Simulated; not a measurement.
# P8N: the cost of one run

Computed with an electronic-structure code (DFT PBEsol, scalar-relativistic, plane waves, PAW, unless a step's input says otherwise).

6 further runs of the same task are left out: 2 that didn't finish, 4 set aside as unsound or not needed.

**1. The starting structure**

It takes space group Cm (No. 8, monoclinic). The conventional cell has a = 10.291 Å, b = 3.317 Å, c = 24.783 Å, α = 90.00°, β = 90.00°, γ = 90.00°. P (site symmetry m) has 2 P at 2.23 Å as nearest neighbours. P (site symmetry m) is surrounded by 3 P at 2.23 to 2.25 Å. P (site symmetry m) is surrounded by 3 P at 2.23 to 2.26 Å. Around P (site symmetry m) lie 3 P at 2.16 to 2.25 Å. Around P (site symmetry m) lie 2 P at 2.16 Å.

Structure file:

```cif
data_structure
_symmetry_space_group_name_H-M 'Cm'
_symmetry_Int_Tables_number 8
_cell_length_a 10.2907
_cell_length_b 3.3174
_cell_length_c 24.7826
_cell_angle_alpha 90.000
_cell_angle_beta 90.000
_cell_angle_gamma 90.000
_cell_volume 846.04
loop_
_atom_site_label
_atom_site_type_symbol
_atom_site_symmetry_multiplicity
_atom_site_Wyckoff_symbol
_atom_site_fract_x
_atom_site_fract_y
_atom_site_fract_z
_atom_site_occupancy
P1 P 2 a 0.39472 0.50000 0.34298 1
P2 P 2 a 0.39472 0.00000 0.40298 1
P3 P 2 a 0.10528 0.50000 0.42766 1
P4 P 2 a 0.10528 0.00000 0.48766 1
P5 P 2 a 0.38638 0.50000 0.49545 1
P6 P 2 a 0.35331 0.00000 0.55422 1
P7 P 2 a 0.05843 0.50000 0.58513 1
P8 P 2 a 0.08892 0.00000 0.63920 1
```

Planes are indexed in the bulk's conventional cell (Cmce (No. 64)), a = 3.317 Å, b = 10.291 Å, c = 4.197 Å, α = 90.00°, β = 90.00°, γ = 90.00°.

This (001) slab, 7.8 Å thick as cut, with 17 Å of vacuum; its outer planes are P (top) and P (bottom), was relaxed beforehand with its lower half held: -5918.4268 eV, work function 5.15 eV (top face), 5.26 eV (bottom face), dipole along +c 0.011 e·Å per cell.

**2. Start: N, top (P)**

input.yaml

```yaml
crystal:
  lattice:
    - [3.3174137827, 0.0, 0.0]
    - [-1.6587068913, 5.1453557354, 0.0]
    - [0.0, 0.0, 26.7826174437]
  atoms:
    - { symbol: P, position: [0.8947174868, 0.7894349736, 0.3173700262] }
    - { symbol: P, position: [0.3947174868, 0.7894349736, 0.3728857487] }
    - { symbol: P, position: [0.6052825132, 0.2105650264, 0.3957263344] }
    - { symbol: P, position: [0.1052825132, 0.2105650264, 0.451242057] }
    - { symbol: P, position: [0.8866622407, 0.7727546456, 0.4584545198] }
    - { symbol: P, position: [0.3536702469, 0.7066167118, 0.5128366776] }
    - { symbol: P, position: [0.5589677401, 0.1168628432, 0.5414356909] }
    - { symbol: P, position: [0.0893743853, 0.1778451448, 0.5914706458] }
    - { symbol: "N", position: [0.0893743853, 0.1778451448, 0.6579316631] }
basis:
  ecutwfc: 420
kpoints:
  mp_grid: { grid: [9, 6, 1] }
hamiltonian:
  xc: pbesol
scf:
  occupations: { method: gaussian, width: 0.1 }
output:
  forces: true
  eigenvalues: true
  write_density: true
  write_potential: true
  elf: true
  volumetric_format: npy
relax:
  adjacent_minimum: "off"
  f_tol: 0.03
  max_steps: 70
  constraints: [{ sites: [0, 1, 2, 3] }]
efield:
  axis: 3
  dipole_correction: true
  ramp_width: 0.04
```

Started as:

```bash
$ dft run input.yaml --threads 1 --pin off --max-ram 2560MiB --backend cpu --events-out ev --progress --plain --runs-dir out
```

What time and memory should one allow on 1 thread of Arm Neoverse V1, shared host?

About 12 min, with a peak of 0.69 GiB.
